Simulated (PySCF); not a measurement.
# C₆H₈F₂O: runs on many settings

Which settings matter for C₆H₈F₂O (`C=C[C@@]1(F)CC[C@@H](F)O1`), and how do bad ones show?

Computed with PySCF 2.14.0, with density-fitted response routines of our own, on a single molecule, in the gas phase or a continuum. Atoms are numbered from 0 throughout.

## Step 1: Starting geometry

17 atoms, charge 0, multiplicity 1; geometry from: GFN2-xTB.

Bonds of the start (Å): C0–C1 1.32, C1–C2 1.50, C2–F3 1.39, C2–C4 1.54, C4–C5 1.53, C5–C6 1.53, C6–F7 1.39, C6–O8 1.38, O8–C2 1.40, C0–H9 1.08, C0–H10 1.08, C1–H11 1.08, C4–H12 1.09, C4–H13 1.09, C5–H14 1.09, C5–H15 1.09, C6–H16 1.10.

## Step 2: Nuclear shieldings: B97-D/def2-SVPD

What the job is given:

```
{"job": {"kind": "nmr", "xc": "B97-D", "basis": "def2-SVPD", "pop": false, "grid": 4}, "charge": 0, "multiplicity": 1}
C      1.074789     2.677038     0.489683
C      0.980511     1.457208    -0.001641
C      0.201544     0.345622     0.636332
F     -0.195616     0.716287     1.916498
C     -1.058079    -0.081333    -0.137145
C     -1.172835    -1.553677     0.253173
C      0.301064    -1.933221     0.372609
F      0.772843    -2.302319    -0.877305
O      0.988782    -0.807011     0.782616
H      0.591269     2.951037     1.411881
H      1.642847     3.440462    -0.011742
H      1.470974     1.157778    -0.916133
H     -0.885616     0.028953    -1.207268
H     -1.912736     0.519523     0.161595
H     -1.679170    -2.164824    -0.489313
H     -1.657894    -1.663310     1.222145
H      0.530325    -2.776184     1.033568
```

Level: GIAO B97-D/def2-SVPD NMR shielding, non-relativistic, gas phase.

Started as:

```
> OMP_NUM_THREADS=1 python probes_run.py task.json out
```

One launch serves the whole session: the jobs run in the order shown.

What it wrote:

```text
coarse grid: 14736 points
cycle   1  E = -507.4195005711  dE =  1.056e+00  |g| = 9.773e-01  |ddm| = 7.385e+00
cycle   2  E = -507.0456065982  dE =  3.739e-01  |g| = 1.756e+00  |ddm| = 3.922e+00
cycle   3  E = -507.5927420367  dE = -5.471e-01  |g| = 1.764e-01  |ddm| = 2.515e+00
cycle   4  E = -507.5989458423  dE = -6.204e-03  |g| = 7.517e-02  |ddm| = 4.110e-01
cycle   5  E = -507.6000387783  dE = -1.093e-03  |g| = 3.835e-02  |ddm| = 2.068e-01
cycle   6  E = -507.6004148320  dE = -3.761e-04  |g| = 7.553e-03  |ddm| = 7.800e-02
cycle   7  E = -507.6004284013  dE = -1.357e-05  |g| = 2.067e-03  |ddm| = 1.969e-02
cycle   8  E = -507.6004293599  dE = -9.587e-07  |g| = 5.706e-04  |ddm| = 4.453e-03
final grid: 383248 points
cycle   9  E = -507.6715978650  dE = -6.033e-05  |g| = 2.453e-02  |ddm| = 3.532e-01
cycle  10  E = -507.6712826403  dE =  3.152e-04  |g| = 4.941e-02  |ddm| = 7.184e-02
cycle  11  E = -507.6716947006  dE = -4.121e-04  |g| = 3.782e-03  |ddm| = 5.316e-02
cycle  12  E = -507.6716981425  dE = -3.442e-06  |g| = 7.698e-04  |ddm| = 8.171e-03
cycle  13  E = -507.6716982437  dE = -1.012e-07  |g| = 3.763e-04  |ddm| = 1.813e-03
cycle  14  E = -507.6716982786  dE = -3.493e-08  |g| = 1.078e-04  |ddm| = 8.222e-04
cycle  15  E = -507.6716982810  dE = -2.335e-09  |g| = 2.927e-05  |ddm| = 2.143e-04
cycle  16  E = -507.6716982811  dE = -1.861e-10  |g| = 4.585e-06  |ddm| = 5.646e-05
converged SCF energy = -507.6716982811

GIAO shielding tensors (ppm)
atom      isotropic    diamagn.    paramagn.     s11        s22        s33       span
  0 C       80.627     274.587    -193.960    -17.757     78.079    181.559    199.316
  1 C       58.258     267.102    -208.844    -41.333     72.531    143.576    184.909
  2 C       67.942     245.775    -177.833     52.806     64.634     86.386     33.580
  3 F      309.628     467.733    -158.105    214.890    341.998    371.995    157.105
  4 C      153.003     256.168    -103.166    130.968    148.377    179.663     48.695
  5 C      156.376     246.711     -90.335    135.685    156.586    176.857     41.172
  6 C       76.241     224.512    -148.270     52.044     80.677     96.003     43.959
  7 F      311.785     474.437    -162.652    207.123    334.636    393.597    186.474
  8 O      162.989     374.277    -211.287    139.669    154.919    194.380     54.711
  9 H       26.144      36.326     -10.182     22.411     25.183     30.838      8.428
 10 H       26.508      24.930       1.578     23.883     26.039     29.602      5.719
 11 H       25.853      36.444     -10.591     23.387     24.758     29.413      6.026
 12 H       29.640      34.386      -4.746     25.943     28.687     34.291      8.348
 13 H       29.891      32.519      -2.628     26.500     28.415     34.759      8.259
 14 H       29.797      27.680       2.117     26.433     27.223     35.736      9.303
 15 H       29.624      25.246       4.377     25.885     27.670     35.316      9.431
 16 H       25.660      31.648      -5.988     22.309     25.240     29.432      7.123
```

It took 1.7 min on 1 thread of Arm Neoverse V2, shared host; peak memory 0.78 GiB.

The references, computed at this level on geometries of the same kind, shield at (ppm): 1H TMS 32.02, 13C TMS 189.6, 19F CFCl3 178.8, 17O H2O 335.3. Their shielding less the atom's gives the shift. The references are single molecules in the gas phase, so shifts against H2O, NH3, PH3, H3PO4 or CFCl3 are not on the usual liquid scales and can be off by tens of ppm.

| atoms | environment | σ (ppm) | δ (ppm) |
| --- | --- | --- | --- |
| C1 | alkene CH | 58.3 | 131.4 |
| C2 | allylic fully substituted sp3 carbon bonded to F and O | 67.9 | 121.7 |
| C6 | sp3 CH bonded to F and O | 76.2 | 113.4 |
| C0 | terminal =CH2 carbon | 80.6 | 109.0 |
| C4 | sp3 CH2 in a ring | 153.0 | 36.6 |
| C5 | sp3 CH2 in a ring | 156.4 | 33.3 |
| H16 | hydrogen on an sp3 CH bonded to F and O | 25.66 | 6.35 |
| H11 | hydrogen on an alkene CH | 25.85 | 6.16 |
| H9 | hydrogen on a terminal =CH2 carbon | 26.14 | 5.87 |
| H10 | hydrogen on a terminal =CH2 carbon | 26.51 | 5.51 |
| H15 | hydrogen on an sp3 CH2 in a ring | 29.62 | 2.39 |
| H12 | hydrogen on an sp3 CH2 in a ring | 29.64 | 2.37 |
| H14 | hydrogen on an sp3 CH2 in a ring | 29.80 | 2.22 |
| H13 | hydrogen on an sp3 CH2 in a ring | 29.89 | 2.12 |
| F3 | fluorine on an sp3 carbon | 309.6 | -130.9 |
| F7 | fluorine on an sp3 carbon | 311.8 | -133.0 |
| O8 | ether oxygen | 163.0 | 172.3 |

Ring of atoms C2, C4, C5, C6, O8: NICS(0) -5.4, NICS(1) -2.6, NICS(1)zz -3.4 ppm (means of both faces). The ring holds saturated atoms, so no π current runs round it: these values come from its σ bonds, any local π bonds and neighbouring rings, and say nothing of aromaticity.

## Step 3: Excited states and response: PBE0/pcSseg-0

Same as in step 2 but for these lines:

```diff
@@ -1,2 +1,2 @@
-{"job": {"kind": "nmr", "xc": "B97-D", "basis": "def2-SVPD", "pop": false, "grid": 4}, "charge": 0, "multiplicity": 1}
+{"job": {"kind": "uv", "xc": "PBE0", "basis": "pcSseg-0", "nstates": 12, "ntriplets": 0, "tda": false, "scf": {"guess": "atom", "level_shift": 0.2}}, "charge": 0, "multiplicity": 1}
 C      1.074789     2.677038     0.489683
```

Method: TDDFT PBE0/pcSseg-0, vertical, gas phase, core orbitals frozen in the response.

What it wrote:

```text
final grid: 144640 points
cycle   1  E = -506.4645648376  dE =  2.555e+00  |g| = 8.996e-01  |ddm| = 4.287e+00
cycle   2  E = -506.5330630841  dE = -6.850e-02  |g| = 7.781e-01  |ddm| = 1.636e+00
cycle   3  E = -506.6307986962  dE = -9.774e-02  |g| = 1.128e-01  |ddm| = 4.924e-01
cycle   4  E = -506.6338760949  dE = -3.077e-03  |g| = 2.784e-02  |ddm| = 1.176e-01
cycle   5  E = -506.6340160613  dE = -1.400e-04  |g| = 5.690e-03  |ddm| = 3.676e-02
cycle   6  E = -506.6340233098  dE = -7.249e-06  |g| = 2.169e-03  |ddm| = 8.723e-03
cycle   7  E = -506.6340241373  dE = -8.274e-07  |g| = 7.760e-04  |ddm| = 2.521e-03
cycle   8  E = -506.6340242668  dE = -1.295e-07  |g| = 1.265e-04  |ddm| = 9.236e-04
cycle   9  E = -506.6340242719  dE = -5.152e-09  |g| = 6.671e-05  |ddm| = 2.879e-04
cycle  10  E = -506.6340242733  dE = -1.332e-09  |g| = 1.187e-05  |ddm| = 1.142e-04
cycle  11  E = -506.6340242734  dE = -9.436e-11  |g| = 4.266e-06  |ddm| = 3.919e-05
level shift removed, Fock matrix diagonalised once more
converged SCF energy = -506.6340242734

Static polarisability (au): isotropic 57.961, principal 43.881 50.912 79.088

Singlet excitations
state   eV       nm        f      main configurations
  1   7.7726    159.5   0.00509   H-1->L 0.87
  2   7.9502    156.0   0.32348   H->L 0.60, H-2->L 0.25, H-3->L 0.12
  3   8.4609    146.5   0.01615   H-2->L 0.48, H-3->L 0.38, H-4->L 0.10
  4   8.4900    146.0   0.26330   H->L 0.30, H-3->L 0.25, H-2->L 0.24
  5   8.9243    138.9   0.00618   H-4->L 0.49, H-3->L 0.19, H-7->L 0.16
  6   9.0960    136.3   0.00159   H->L+2 0.51, H->L+1 0.31, H->L+3 0.10
  7   9.4347    131.4   0.00456   H-6->L 0.76, H-5->L 0.16
  8   9.4812    130.8   0.00160   H-7->L 0.34, H->L+1 0.34, H->L+2 0.13
  9   9.5021    130.5   0.00164   H-7->L 0.38, H->L+1 0.28, H->L+2 0.18
 10   9.5710    129.5   0.00123   H-5->L 0.68, H-6->L 0.15, H-4->L 0.12
 11   9.9724    124.3   0.00968   H->L+3 0.77, H->L+2 0.11
 12  10.1461    122.2   0.00419   H-8->L 0.71, H-11->L 0.09, H-9->L 0.08
```

Run time: 22 s. Hardware: 1 thread of Arm Neoverse V2, shared host.

The orbitals next to the gap, with their largest atomic shares:

| orbital | eV | atoms |
| --- | --- | --- |
| HOMO−3 | -9.73 | F3 25 %, F7 23 %, O8 12 % |
| HOMO−2 | -9.37 | F7 27 %, O8 24 %, C5 14 % |
| HOMO−1 | -9.21 | O8 54 %, F3 14 %, F7 7 % |
| HOMO | -8.18 | C0 45 %, C1 40 %, O8 5 % |
| LUMO | 0.00 | C0 49 %, C1 40 % |
| LUMO+1 | 2.19 | H15 16 %, H13 12 %, C5 12 % |
| LUMO+2 | 2.38 | H12 16 %, H15 10 %, C2 10 % |

With each of the 12 states as a Gaussian band of 0.4 eV half-width at 1/e, the curve within the window shown has maxima at 153 nm (ε 16,000), 125 nm (ε 620) L/(mol cm). Beyond the last state computed it falls off for lack of states. The curve at chosen wavelengths:

```tsv
nm	ε (L/mol/cm)
119	194
121	384
123	551
125	617
128	575
130	545
132	558
134	712
136	1255
138	2550
141	6286
143	9435
145	12189
147	14011
149	14995
151	15563
154	15882
156	15273
158	13660
160	11181
162	8325
164	5640
167	2656
169	1448
171	731
173	343
```

Ground-state properties from the same run:

| property | computed |
| --- | --- |
| dipole moment (D) | 2.29 |
| polarisability (Å³) | 8.59 |
| HOMO–LUMO gap (eV) | 8.17 |
| −ε(HOMO) (eV) | 8.18 |

## Step 4: NMR shieldings: PW91/pcSseg-1 in methanol

Same as in step 3 but for these lines:

```diff
@@ -1,2 +1,2 @@
-{"job": {"kind": "uv", "xc": "PBE0", "basis": "pcSseg-0", "nstates": 12, "ntriplets": 0, "tda": false, "scf": {"guess": "atom", "level_shift": 0.2}}, "charge": 0, "multiplicity": 1}
+{"job": {"kind": "nmr", "xc": "PW91", "basis": "pcSseg-1", "solvent": "methanol", "pop": false}, "charge": 0, "multiplicity": 1}
 C      1.074789     2.677038     0.489683
```

Method: GIAO PW91/pcSseg-1 NMR shielding, non-relativistic, IEF-PCM methanol.

What it wrote:

```text
coarse grid: 14736 points
cycle   1  E = -507.8595626753  dE =  1.131e+00  |g| = 9.868e-01  |ddm| = 3.711e+00
cycle   2  E = -507.5459373788  dE =  3.136e-01  |g| = 1.687e+00  |ddm| = 1.781e+00
cycle   3  E = -508.0251247729  dE = -4.792e-01  |g| = 1.815e-01  |ddm| = 1.168e+00
cycle   4  E = -508.0317227447  dE = -6.598e-03  |g| = 7.004e-02  |ddm| = 1.885e-01
cycle   5  E = -508.0327229134  dE = -1.000e-03  |g| = 2.913e-02  |ddm| = 6.641e-02
cycle   6  E = -508.0329211008  dE = -1.982e-04  |g| = 7.703e-03  |ddm| = 2.385e-02
cycle   7  E = -508.0329343570  dE = -1.326e-05  |g| = 2.523e-03  |ddm| = 7.305e-03
cycle   8  E = -508.0329357114  dE = -1.354e-06  |g| = 5.188e-04  |ddm| = 2.227e-03
final grid: 144640 points
cycle   9  E = -508.1413193946  dE = -6.943e-05  |g| = 1.603e-02  |ddm| = 4.755e-02
cycle  10  E = -508.1412098898  dE =  1.095e-04  |g| = 2.967e-02  |ddm| = 3.012e-02
cycle  11  E = -508.1413681430  dE = -1.583e-04  |g| = 2.199e-03  |ddm| = 2.004e-02
cycle  12  E = -508.1413691508  dE = -1.008e-06  |g| = 5.415e-04  |ddm| = 1.928e-03
cycle  13  E = -508.1413691900  dE = -3.923e-08  |g| = 3.034e-04  |ddm| = 5.317e-04
cycle  14  E = -508.1413692091  dE = -1.913e-08  |g| = 3.911e-05  |ddm| = 2.316e-04
cycle  15  E = -508.1413692093  dE = -1.546e-10  |g| = 3.032e-05  |ddm| = 4.746e-05
converged SCF energy = -508.1413692093

GIAO shielding tensors (ppm)
atom      isotropic    diamagn.    paramagn.     s11        s22        s33       span
  0 C       58.788     251.414    -192.626    -52.357     57.059    171.661    224.018
  1 C       36.059     255.538    -219.479    -73.591     53.099    128.669    202.259
  2 C       49.473     245.636    -196.163     32.181     48.248     67.991     35.810
  3 F      296.935     477.159    -180.223    191.947    331.174    367.686    175.739
  4 C      140.944     250.367    -109.423    116.603    135.499    170.730     54.127
  5 C      144.280     251.919    -107.639    122.037    142.213    168.591     46.554
  6 C       57.000     240.257    -183.257     32.037     61.903     77.060     45.023
  7 F      293.288     476.358    -183.069    179.085    314.709    386.071    206.986
  8 O      141.602     401.865    -260.263    110.838    134.903    179.064     68.226
  9 H       25.667      31.160      -5.493     21.878     24.551     30.572      8.694
 10 H       25.836      27.936      -2.100     23.064     25.234     29.210      6.146
 11 H       25.334      31.827      -6.493     23.104     23.906     28.993      5.890
 12 H       29.144      31.900      -2.756     25.478     27.976     33.979      8.501
 13 H       29.379      31.129      -1.750     25.935     27.681     34.519      8.584
 14 H       29.272      29.326      -0.054     25.867     26.504     35.445      9.578
 15 H       29.057      30.060      -1.003     25.123     27.089     34.959      9.836
 16 H       24.963      27.127      -2.163     21.384     24.448     29.058      7.673
```

It took 26 s on 1 thread of Arm Neoverse V2, shared host; peak memory 0.76 GiB.

This run: δ C1 146.3, C2 132.9, C6 125.4, C0 123.6, H16 6.67, H11 6.29 ppm.

[end of part 1 of 2]
